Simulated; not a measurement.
# Ca2Be: candidate structures

Aim: relax 2 candidate structures of Ca2Be by the same steps and rank them by energy.

Computed with an electronic-structure code (DFT PBE, scalar-relativistic, plane waves, PAW, unless a step's input says otherwise).

## Step 1: The structure to begin with

Symmetry: P6/mmm, No. 191, hexagonal system. Conventional cell: a = 4.004 Å, b = 4.004 Å, c = 4.323 Å, α = 90.00°, β = 90.00°, γ = 120.00°. Ca (site symmetry -6m2) is surrounded by 3 Ca at 2.31 Å. Be (site symmetry 6/mmm) has 12 Ca at 3.16 Å as nearest neighbours.

As a file:

```xyz
3
Lattice="4.0039 0.0000 0.0000 -2.0020 3.4675 0.0000 0.0000 0.0000 4.3232" Properties=species:S:1:pos:R:3 pbc="T T T"
Ca    0.0000    2.3117    2.1616
Ca    2.0020    1.1558    2.1616
Be    0.0000    0.0000    0.0000
```

This is candidate A: AlB2 type (P6/mmm, No. 191).

## Step 2: Quick check of gap, pressure and forces (candidate A)

Contents of input.yaml:

```yaml
crystal:
  lattice:
    - [4.0039203673, 0.0, 0.0]
    - [-2.0019601837, 3.4674967528, 0.0]
    - [0.0, 0.0, 4.3231698318]
  atoms:
    - { symbol: Ca, position: [0.3333333333, 0.6666666667, 0.5] }
    - { symbol: Ca, position: [0.6666666667, 0.3333333333, 0.5] }
    - { symbol: Be, position: [0.0, 0.0, 0.0] }
basis:
  ecutwfc: 420
kpoints:
  mp_grid: { grid: [6, 6, 4] }
hamiltonian:
  xc: pbe
scf:
  occupations: { method: gaussian, width: 0.1 }
  lower_state_search: "off"
output:
  forces: true
  stress: true
  eigenvalues: true
```

Command:

```
$ dft run input.yaml --threads 1 --pin off --max-ram 2560MiB --backend cpu --events-out ev --progress --plain --runs-dir out
```

What it wrote (excerpt; [...] marks lines left out):

```text
[...]
SCF converged after 6 iterations
Free energy (F): -3721.051848 eV
[...]
E sigma→0 (E₀):  -3721.044372 eV
Entropy (-TS):   -0.014951 eV (-4.984 meV/atom)
Fermi energy:    8.245195 eV
[...]
--- Forces (eV/Å), atoms counted from 1 ---
  atom   1  Ca    -0.00000000     0.00000000    -0.00000000
  atom   2  Ca     0.00000000     0.00000000     0.00000000
  atom   3  Be     0.00000000     0.00000000     0.00000000
[...]
--- Stress (GPa, compression-positive) ---
       24.187897       0.000000      -0.000000
        0.000000      24.187897      -0.000000
       -0.000000      -0.000000     -14.048756
  P = ⅓ Tr σ = 11.4423 GPa (114.423 kbar)
--- Band table (eV; the first three rows and the last of 21) ---
  k-point 0: bands = ["-34.0544", "-32.3263", "-16.0474", "-16.0474", "-14.5386", "-13.3376", "-13.0977", "-13.0977", "3.1077", "8.1032", "9.7768", "9.7768", "9.8521", "10.0562", "10.0562"]
[...]
```

It took 1.4 s on 1 thread of Arm Neoverse V1, shared host; peak memory 0.28 GiB.

From the probe: pressure 11.4 GPa, largest force 0.00 eV/Å, gap on this mesh none (metal). Stress or forces are large, so a loose relaxation on a coarse mesh comes first.

## Step 3: Rough relaxation on the coarse mesh (candidate A)

Edit input.yaml of step 2 so:

```diff
@@ -22 +22,6 @@
   eigenvalues: true
+relax:
+  adjacent_minimum: "off"
+  f_tol: 0.04
+  max_steps: 70
+  cell: { stress_tol: 0.4 }
```

Command:

```
$ dft run input.yaml --threads 1 --pin off --max-ram 2560MiB --backend cpu --events-out ev --progress --plain --runs-dir out
```

What it wrote:

```text
Warning: RAYON_NUM_THREADS=1 ignored (pool sized by the plan → 1); use --threads N
Engine: dft, aarch64-unknown-linux-gnu
Pseudopotentials: kind: paw
Pseudopotential: Ca, paw, valence charge 10, recommended cutoff 420 eV (normal), Ca.paw
Pseudopotential: Be, paw, valence charge 2, recommended cutoff 420 eV (normal), Be.paw
Functional definition: PBE
  parameter kappa = 0.804
  parameter beta = 0.06672455060314922
  exchange = pbe_x(kappa = kappa, mu = beta*pi^2/3)
  correlation = pbe_c(beta = beta)
Crystal: 3 atoms, lattice volume = 60.021 Å³
Basis set: ecut = 420 eV, 1179 PW (Γ), exchange–correlation on 54×54×60 points (8 copies of the dense FFT grid, shifted against one another)
Bands: 15, of which v1, the nominal top of the filled ones, is band 11 counted from 1 (10 counted from 0)
Symmetry: 24 space group operations
Space group: P6/mmm (ITA 191), of the structure as read, at distance tolerance 3.9e-5 Å
k-points: 21 of 144
Non-local potential: Ca, projectors of the file, l = 0: 3, l = 1: 2, l = 2: 2
Non-local potential: Be, projectors of the file, l = 0: 2, l = 1: 2, l = 2: 1
PAW form: soft (Blöchl's): semilocal exchange-correlation on the pseudo side does not see the compensation charge
PAW one-centre angular grid: Ca, 110 points (default); XC on 64 Gauss nodes
PAW one-centre angular grid: Be, 110 points (default); XC on 64 Gauss nodes
Initial density: superposition of atomic densities (neutral atoms: chi_scale 0, normalization atom), corrected by the library's trained network
Initial wavefunctions: pseudopotential atomic-orbital guess
Functional: x = pbe(κ = 0.804, μ = 0.2195149727645171), c = pbe(β = 0.06672455060314922)
SCF iter   1: F=—  HF=-3721.092199 eV  |F-HF|=—  |Δ(HF+E_count)|=         —  Δρ=9.69e-3  dr2=1.56e-1  ethr=1.77e-3  ⟨swp⟩=7.3  Hψ=2089  notcnv=0
preconditioner: auto → none  [metal: Δε(μ)=0.091 eV  Ē_g=3.489 eV  σ=0.100 eV  W_gap=0.46  n_scr=8 (ndim 8)  ℏωp=11.7 eV  f_vac=0.000  D(μ)=2.63/eV (n_scr^D=20)  sad-step TF]
SCF iter   2: F=—  HF=-3721.063844 eV  |F-HF|=—  |Δ(HF+E_count)|=   2.84e-2  Δρ=4.77e-3  dr2=4.24e-2  ethr=7.08e-4  ⟨swp⟩=2.0  Hψ=557  notcnv=0  defer=4
SCF iter   3: F=—  HF=-3721.052583 eV  |F-HF|=—  |Δ(HF+E_count)|=   1.13e-2  Δρ=7.36e-4  dr2=5.24e-4  ethr=1.93e-4  ⟨swp⟩=2.0  Hψ=391  notcnv=0  defer=4
SCF iter   4: F=—  HF=-3721.052468 eV  |F-HF|=—  |Δ(HF+E_count)|=   1.15e-4  Δρ=1.71e-4  dr2=9.95e-6  ethr=2.38e-6  ⟨swp⟩=2.5  Hψ=531  notcnv=0  defer=4
SCF iter   5: F=—  HF=-3721.051848 eV  |F-HF|=—  |Δ(HF+E_count)|=   6.21e-4  Δρ=2.96e-5  dr2=4.80e-7  ethr=4.52e-8  ⟨swp⟩=2.0  Hψ=547  notcnv=0  defer=4
SCF iter   6: F=-3721.051848 eV  HF=-3721.051848 eV  |F-HF|=6.03e-9  |Δ(HF+E_count)|=   1.52e-7  Δρ=7.95e-6  dr2=2.90e-8  ethr=4.55e-10  ⟨swp⟩=6.9  Hψ=1651  notcnv=0
SCF 1 converged in 6 iterations: F = -3721.051848 eV  dr2 = 2.90e-8
relax step   1: F+E_penalty+E_count = -3721.05184771 eV  Δ(F+E_penalty+E_count) = +0.000e0 eV  max|allowed force component| = 7.401e-17 eV/Å  Δτ_max = 0.0000 Å  P = +11.442 GPa  Ω = 60.021 Å³  (6 SCF iters, dr2 threshold 1.00e-7 eV, accepted)
Crystal: 3 atoms, lattice volume = 62.133 Å³
Basis set: ecut = 420 eV, 1183 PW (Γ), exchange–correlation on 54×54×60 points (8 copies of the dense FFT grid, shifted against one another)
Initial density: handed on by an earlier stage of this run
Initial wavefunctions: those handed on with the density
iter 1 solved again at ethr=7.36e-4 eV; its pass at ethr=3.10e-3 eV (dr2=1.62e-1 eV) is discarded
SCF iter   1: F=—  HF=-3722.033598 eV  |F-HF|=—  |Δ(HF+E_count)|=         —  Δρ=9.22e-3  dr2=1.62e-1  ethr=7.36e-4  ⟨swp⟩=1.0  Hψ=2328  notcnv=0
preconditioner: auto → none  [metal: Δε(μ)=0.060 eV  Ē_g=3.462 eV  σ=0.100 eV  W_gap=0.32  n_scr=8 (ndim 8)  ℏωp=11.5 eV  f_vac=0.000  D(μ)=2.45/eV (n_scr^D=20)]
SCF iter   2: F=—  HF=-3721.993847 eV  |F-HF|=—  |Δ(HF+E_count)|=   3.98e-2  Δρ=5.30e-3  dr2=3.24e-2  ethr=7.36e-4  ⟨swp⟩=2.2  Hψ=491  notcnv=0
SCF iter   3: F=—  HF=-3721.985010 eV  |F-HF|=—  |Δ(HF+E_count)|=   8.84e-3  Δρ=1.55e-3  dr2=1.40e-3  ethr=1.47e-4  ⟨swp⟩=2.1  Hψ=544  notcnv=0  defer=1
SCF iter   4: F=—  HF=-3721.984949 eV  |F-HF|=—  |Δ(HF+E_count)|=   6.07e-5  Δρ=4.19e-4  dr2=6.39e-5  ethr=6.36e-6  ⟨swp⟩=2.1  Hψ=394  notcnv=0  defer=1
SCF iter   5: F=—  HF=-3721.984332 eV  |F-HF|=—  |Δ(HF+E_count)|=   6.17e-4  Δρ=5.85e-5  dr2=1.17e-6  ethr=2.90e-7  ⟨swp⟩=2.9  Hψ=542  notcnv=0  defer=1
SCF iter   6: F=-3721.984333 eV  HF=-3721.984333 eV  |F-HF|=4.15e-9  |Δ(HF+E_count)|=   3.13e-7  Δρ=7.54e-6  dr2=2.46e-8  ethr=1.36e-9  ⟨swp⟩=5.4  Hψ=1577  notcnv=0
SCF 2 converged in 6 iterations: F = -3721.984333 eV  dr2 = 2.46e-8
relax step   2: F+E_penalty+E_count = -3721.98433261 eV  Δ(F+E_penalty+E_count) = -9.325e-1 eV  max|allowed force component| = 4.318e-17 eV/Å  Δτ_max = 0.0000 Å  P = +8.314 GPa  Ω = 62.133 Å³  energy of the carried Pulay correction = -1.072e-4 eV  (6 SCF iters, dr2 threshold 3.00e-7 eV, accepted)
Crystal: 3 atoms, lattice volume = 64.004 Å³
Basis set: ecut = 420 eV, 1243 PW (Γ), exchange–correlation on 54×54×60 points (8 copies of the dense FFT grid, shifted against one another)
iter 1 solved again at ethr=2.87e-4 eV; its pass at ethr=3.10e-3 eV (dr2=6.32e-2 eV) is discarded
SCF iter   1: F=—  HF=-3722.816468 eV  |F-HF|=—  |Δ(HF+E_count)|=         —  Δρ=6.27e-3  dr2=6.37e-2  ethr=2.87e-4  ⟨swp⟩=1.0  Hψ=2429  notcnv=0
preconditioner: auto → none  [metal: Δε(μ)=0.076 eV  Ē_g=3.400 eV  σ=0.100 eV  W_gap=0.37  n_scr=8 (ndim 8)  ℏωp=11.4 eV  f_vac=0.000  D(μ)=2.51/eV (n_scr^D=20)]
SCF iter   2: F=—  HF=-3722.798572 eV  |F-HF|=—  |Δ(HF+E_count)|=   1.79e-2  Δρ=3.14e-3  dr2=8.50e-3  ethr=2.87e-4  ⟨swp⟩=2.0  Hψ=462  notcnv=0
SCF iter   3: F=—  HF=-3722.796347 eV  |F-HF|=—  |Δ(HF+E_count)|=   2.23e-3  Δρ=1.09e-3  dr2=6.59e-4  ethr=3.87e-5  ⟨swp⟩=3.0  Hψ=578  notcnv=0
SCF iter   4: F=—  HF=-3722.796355 eV  |F-HF|=—  |Δ(HF+E_count)|=   8.06e-6  Δρ=3.28e-4  dr2=3.98e-5  ethr=2.99e-6  ⟨swp⟩=2.0  Hψ=364  notcnv=0
SCF iter   5: F=—  HF=-3722.795842 eV  |F-HF|=—  |Δ(HF+E_count)|=   5.13e-4  Δρ=3.86e-5  dr2=4.08e-7  ethr=1.81e-7  ⟨swp⟩=2.9  Hψ=544  notcnv=0
SCF iter   6: F=-3722.795842 eV  HF=-3722.795842 eV  |F-HF|=1.33e-9  |Δ(HF+E_count)|=   4.76e-7  Δρ=3.00e-6  dr2=3.78e-9  ethr=1.36e-9  ⟨swp⟩=5.1  Hψ=1501  notcnv=0
SCF 3 converged in 6 iterations: F = -3722.795842 eV  dr2 = 3.78e-9
relax step   3: F+E_penalty+E_count = -3722.79584236 eV  Δ(F+E_penalty+E_count) = -8.115e-1 eV  max|allowed force component| = 2.776e-17 eV/Å  Δτ_max = 0.0000 Å  P = +6.312 GPa  Ω = 64.004 Å³  energy of the carried Pulay correction = -1.933e-4 eV  (6 SCF iters, dr2 threshold 3.00e-7 eV, accepted)
[... from here on, the SCF cycles and remarks between the steps are left out ...]
relax step   4: F+E_penalty+E_count = -3723.43192342 eV  Δ(F+E_penalty+E_count) = -6.361e-1 eV  max|allowed force component| = 6.476e-17 eV/Å  Δτ_max = 0.0000 Å  P = +4.669 GPa  Ω = 65.818 Å³  energy of the carried Pulay correction = -2.712e-4 eV  (6 SCF iters, dr2 threshold 3.00e-7 eV, accepted)
relax step   5: F+E_penalty+E_count = -3723.94935631 eV  Δ(F+E_penalty+E_count) = -5.174e-1 eV  max|allowed force component| = 1.326e-16 eV/Å  Δτ_max = 0.0000 Å  P = +4.231 GPa  Ω = 66.779 Å³  energy of the carried Pulay correction = -2.944e-4 eV  (6 SCF iters, dr2 threshold 3.00e-7 eV, accepted)
relax step   6: F+E_penalty+E_count = -3724.37200969 eV  Δ(F+E_penalty+E_count) = -4.227e-1 eV  max|allowed force component| = 5.243e-17 eV/Å  Δτ_max = 0.0000 Å  P = +4.175 GPa  Ω = 66.665 Å³  energy of the carried Pulay correction = -2.528e-4 eV  (6 SCF iters, dr2 threshold 3.00e-7 eV, accepted)
relax step   7: F+E_penalty+E_count = -3724.55316048 eV  Δ(F+E_penalty+E_count) = -1.812e-1 eV  max|allowed force component| = 4.009e-17 eV/Å  Δτ_max = 0.0000 Å  P = +1.804 GPa  Ω = 69.908 Å³  energy of the carried Pulay correction = -4.198e-4 eV  (6 SCF iters, dr2 threshold 3.00e-7 eV, accepted)
relax step   8: F+E_penalty+E_count = -3724.57067384 eV  Δ(F+E_penalty+E_count) = -1.751e-2 eV  max|allowed force component| = 7.401e-17 eV/Å  Δτ_max = 0.0000 Å  P = -0.136 GPa  Ω = 73.310 Å³  energy of the carried Pulay correction = -6.108e-4 eV  (5 SCF iters, dr2 threshold 3.00e-7 eV, accepted)
relax step   9: F+E_penalty+E_count = -3724.65799987 eV  Δ(F+E_penalty+E_count) = -8.733e-2 eV  max|allowed force component| = 5.089e-17 eV/Å  Δτ_max = 0.0000 Å  P = +1.332 GPa  Ω = 73.310 Å³  stress off target by 2.09e0 GPa  SCF on the basis re-selected at this cell (its energy is not comparable with the rows above)  (6 SCF iters)
relax step  10: F+E_penalty+E_count = -3724.67683694 eV  Δ(F+E_penalty+E_count) = -1.884e-2 eV  max|allowed force component| = 5.551e-17 eV/Å  Δτ_max = 0.0000 Å  P = +0.455 GPa  Ω = 75.575 Å³  energy of the carried Pulay correction = -1.433e-4 eV  (4 SCF iters, dr2 threshold 3.00e-7 eV, accepted)
relax step  11: F+E_penalty+E_count = -3724.67893260 eV  Δ(F+E_penalty+E_count) = -2.096e-3 eV  max|allowed force component| = 8.018e-17 eV/Å  Δτ_max = 0.0000 Å  P = +0.003 GPa  Ω = 76.869 Å³  energy of the carried Pulay correction = -2.375e-4 eV  (4 SCF iters, dr2 threshold 3.00e-7 eV, accepted)
iter 1 solved again at ethr=1.49e-7 eV; its pass at ethr=3.10e-3 eV (dr2=3.29e-5 eV) is discarded
SCF iter   1: F=—  HF=-3724.679172 eV  |F-HF|=—  |Δ(HF+E_count)|=         —  Δρ=5.52e-5  dr2=3.55e-7  ethr=1.49e-7  ⟨swp⟩=3.0  Hψ=2659  notcnv=0
preconditioner: auto → none  [metal: Δε(μ)=0.063 eV  Ē_g=3.173 eV  σ=0.100 eV  W_gap=0.35  n_scr=8 (ndim 8)  ℏωp=10.4 eV  f_vac=0.000  D(μ)=2.15/eV (n_scr^D=8)]
SCF iter   2: F=—  HF=-3724.679158 eV  |F-HF|=—  |Δ(HF+E_count)|=   1.42e-5  Δρ=2.75e-5  dr2=9.14e-8  ethr=1.61e-9  ⟨swp⟩=2.7  Hψ=519  notcnv=0
SCF iter   3: F=—  HF=-3724.679158 eV  |F-HF|=—  |Δ(HF+E_count)|=   2.32e-7  Δρ=2.89e-6  dr2=2.45e-8  ethr=4.15e-10  ⟨swp⟩=2.0  Hψ=379  notcnv=0
SCF iter   4: F=-3724.679158 eV  HF=-3724.679158 eV  |F-HF|=5.32e-11  |Δ(HF+E_count)|=   6.28e-9  Δρ=8.47e-7  dr2=3.83e-10  ethr=8.73e-12  ⟨swp⟩=3.2  Hψ=1253  notcnv=0
SCF 12 converged in 4 iterations: F = -3724.679158 eV  dr2 = 3.83e-10
relax step  12: F+E_penalty+E_count = -3724.67915845 eV  Δ(F+E_penalty+E_count) = -2.258e-4 eV  max|allowed force component| = 7.864e-17 eV/Å  Δτ_max = 0.0000 Å  P = +0.001 GPa  Ω = 76.869 Å³  stress off target by 2.04e-2 GPa  SCF on the basis re-selected at this cell (its energy is not comparable with the rows above)  (4 SCF iters)
basis re-selected at this cell: Δ(F+E_penalty+E_count) = -2.258e-4 eV, ΔP = -0.001 GPa vs the last step (what re-selecting the basis moved, of the pressure what is left beyond the Pulay correction that the steps carried, after the strain that the cell walked since its last selection, with what the two solves' SCF thresholds leave and, on support functions, any second-order correction that the steps lacked; it is no measure of the basis error at this ecutwfc). This SCF's stress stands 2.04e-2 GPa from its target on what of the cell is left free (relax.cell.stress_tol is 4.00e-1 GPa) and its largest allowed force component is 7.86e-17 eV/Å (relax.f_tol is 4.00e-2 eV/Å): within both
SCF converged after 4 iterations
Free energy (F): -3724.679158 eV
Harris-Foulkes:  -3724.679158 eV  (|F-HF|=5.32e-11)
Internal energy: -3724.668428 eV  (E = F + TS)
E sigma→0 (E₀):  -3724.673793 eV
Entropy (-TS):   -0.010730 eV (-3.577 meV/atom)
Fermi energy:    6.156968 eV
--- Per-component energies (eV) ---
  E_band       = -308.498915
  E_kinetic    = 572.158115
  E_local      = -1660.183074  (includes V_loc(G=0)·N_el)
  E_nonlocal   = 132.405337
  E_hartree    = 568.674263
  E_xc         = -291.570165
  E_vxc        = -359.714207  (∫ρ·V_xc dr)
  E_paw        = -1776.174081  (= ΣΔE_a)
  E_vpaw       = -130.513270  (= ΣTr[D̂ρ^β])
  E_aug_tail   = -0.000013  (compensation charges beyond the density's cutoff)
  E_ewald      = -1269.978811
  E_smearing   = -0.010730  (= −TS)
  E_closure    = 0.000000  (closes the sum)
  Σ components = -3724.679158   (vs F -3724.679158, Δ=0.00e0)
--- Forces (eV/Å), atoms counted from 1 ---
  atom   1  Ca     0.00000000    -0.00000000     0.00000000
  atom   2  Ca    -0.00000000     0.00000000    -0.00000000
  atom   3  Be     0.00000000    -0.00000000     0.00000000
  max |Σ_I F_I| component: 1.85e-17 eV/Å
--- Stress (GPa, compression-positive) ---
       -0.008354      -0.000000       0.000000
        0.000000      -0.008354       0.000000
        0.000000       0.000000       0.020351
  P = ⅓ Tr σ = 0.0012 GPa (0.012 kbar)
--- Band table (eV; the first three rows and the last of 21) ---
  k-point 0: bands = ["-35.3128", "-35.1647", "-16.5685", "-16.5685", "-16.0716", "-16.0716", "-16.0431", "-15.9290", "1.2231", "5.8879", "5.8879", "6.7752", "7.8310", "7.9410", "7.9410"]
  k-point 1: bands = ["-35.2872", "-35.1413", "-16.5368", "-16.5368", "-16.2852", "-16.1400", "-16.0494", "-16.0494", "2.1481", "6.4782", "6.4782", "7.0728", "7.3678", "7.3678", "9.3487"]
  k-point 2: bands = ["-35.2614", "-35.1178", "-16.5177", "-16.5048", "-16.5048", "-16.3440", "-16.0271", "-16.0271", "4.5057", "4.6026", "6.7399", "6.7399", "7.6426", "7.6426", "8.5975"]
  k-point 20: bands = ["-35.1901", "-35.1901", "-16.5706", "-16.4309", "-16.4309", "-16.2684", "-16.2684", "-15.9588", "4.4696", "5.5307", "5.8472", "5.8472", "7.9589", "7.9589", "8.8427"]
--- Relaxed structure (10 steps of the walk, 10 accepted, 2 SCFs on fresh bases) ---
  F+E_penalty+E_count = -3724.67915845 eV   max|allowed force component| = 7.864e-17 eV/Å   (the final SCF, on the basis selected at the relaxed cell)
  cell:  # Å, volume = 76.8692 Å³
    - [5.24724114722488, 3.7831821991210455e-11, -3.002759746982948e-29]
    - [-2.623620573645203, 4.544244133260832, -3.606777767996404e-18]
    - [-6.822669523849878e-34, -4.496821179156535e-18, 3.223736426419518]
  atoms:
    - { symbol: Ca, position: [0.33333333333333337, 0.6666666666666666, 0.5000000000000001] }
    - { symbol: Ca, position: [0.6666666666666666, 0.33333333333333326, 0.5000000000000001] }
    - { symbol: Be, position: [-3.2123783129258505e-35, -4.821386455462473e-35, 0.0] }
```

It took 20 s on 1 thread of Arm Neoverse V1, shared host; peak memory 0.32 GiB.

The steps of the relaxation:

| step | energy from step 1 (eV/cell) | largest force component (eV/Å) | pressure (GPa) | volume (Å³) |
| --- | --- | --- | --- | --- |
| 1 | 0.0000 | 0.0000 | 11.44 | 60.02 |
| 2 | -0.9325 | 0.0000 | 8.31 | 62.13 |
| 3 | -1.7440 | 0.0000 | 6.31 | 64.00 |
| 4 | -2.3801 | 0.0000 | 4.67 | 65.82 |
| 5 | -2.8975 | 0.0000 | 4.23 | 66.78 |
| 6 | -3.3202 | 0.0000 | 4.17 | 66.66 |
| 7 | -3.5013 | 0.0000 | 1.80 | 69.91 |
| 8 | -3.5188 | 0.0000 | -0.14 | 73.31 |
| 9 | -3.6062 | 0.0000 | 1.33 | 73.31 |
| 10 | -3.6250 | 0.0000 | 0.46 | 75.58 |
| 11 | -3.6271 | 0.0000 | 0.00 | 76.87 |
| 12 | -3.6273 | 0.0000 | 0.00 | 76.87 |

Step 1 is the start. Steps 9, 12 each repeat the geometry before them on a plane-wave basis chosen anew, so the energy can jump there without any move.

|  | before | after | change |
| --- | --- | --- | --- |
| a (Å) | 4.004 | 5.247 | +31.1 % |
| b (Å) | 4.004 | 5.247 | +31.1 % |
| c (Å) | 4.323 | 3.224 | -25.4 % |
| volume (Å³/atom) | 20.01 | 25.62 | +28.1 % |
| shortest distance (Å) | 2.312 | 3.029 | +31.1 % |
| space group (0.01 Å) | P6/mmm | P6/mmm | same |

The run keeps the 24 symmetry operations of the start, so it could not have lowered the symmetry.

## Step 4: Rough relaxation on the coarse mesh (candidate A)

Edit input.yaml of step 3 so:

```diff
@@ -2,5 +2,5 @@
   lattice:
-    - [4.0039203673, 0.0, 0.0]
-    - [-2.0019601837, 3.4674967528, 0.0]
-    - [0.0, 0.0, 4.3231698318]
+    - [5.2472411472, 0.0, 0.0]
+    - [-2.6236205736, 4.5442441333, 0.0]
+    - [0.0, 0.0, 3.2237364264]
   atoms:
@@ -12,3 +12,3 @@
 kpoints:
-  mp_grid: { grid: [6, 6, 4] }
+  mp_grid: { grid: [6, 6, 6] }
 hamiltonian:
```

Command:

```
$ dft run input.yaml --threads 1 --pin off --max-ram 2560MiB --backend cpu --events-out ev --progress --plain --runs-dir out
```

What it wrote (excerpt; [...] marks lines left out):

```text
Warning: RAYON_NUM_THREADS=1 ignored (pool sized by the plan → 1); use --threads N
[...]
Pseudopotentials: kind: paw
Pseudopotential: Ca, paw, valence charge 10, recommended cutoff 420 eV (normal), Ca.paw
Pseudopotential: Be, paw, valence charge 2, recommended cutoff 420 eV (normal), Be.paw
Functional definition: PBE
[...]
Crystal: 3 atoms, lattice volume = 76.869 Å³
[...]
  cell:  # Å, volume = 76.8409 Å³
    - [5.285318479998103, -1.2676114945293253e-33, -1.5845143681616566e-34]
    - [-2.6426592399990514, 4.577220070769713, -6.275541008190322e-19]
    - [-9.734747352900198e-35, -4.451937340979034e-19, 3.176283244117412]
  atoms:
    - { symbol: Ca, position: [0.33333333333333337, 0.6666666666666667, 0.5] }
    - { symbol: Ca, position: [0.6666666666666666, 0.33333333333333337, 0.5] }
    - { symbol: Be, position: [1.200363134139658e-35, 1.1772706844460989e-35, 0.0] }
```

It took 9.1 s on 1 thread of Arm Neoverse V1, shared host; peak memory 0.33 GiB.

The steps of the relaxation:

| step | energy from step 1 (eV/cell) | largest force component (eV/Å) | pressure (GPa) | volume (Å³) |
| --- | --- | --- | --- | --- |
| 1 | 0.0000 | 0.0000 | -0.02 | 76.87 |
| 2 | -0.0063 | 0.0000 | 0.06 | 76.70 |
| 3 | -0.0087 | 0.0000 | 0.00 | 76.84 |
| 4 | -0.0087 | 0.0000 | 0.00 | 76.84 |

Step 1 is the start. Step 4 repeats the geometry before it on a plane-wave basis chosen anew for that cell, so its energy need not be comparable with the rows above.

|  | before | after | change |
| --- | --- | --- | --- |
| a (Å) | 5.247 | 5.285 | +0.7 % |
| b (Å) | 5.247 | 5.285 | +0.7 % |
| c (Å) | 3.224 | 3.176 | -1.5 % |
| volume (Å³/atom) | 25.62 | 25.61 | 0.0 % |
| shortest distance (Å) | 3.029 | 3.051 | +0.7 % |
| space group (0.01 Å) | P6/mmm | P6/mmm | same |

Forces and stress were held to the start's 24 operations: a distortion of lower symmetry was not tested.

(Continued in part 2 of 4.)
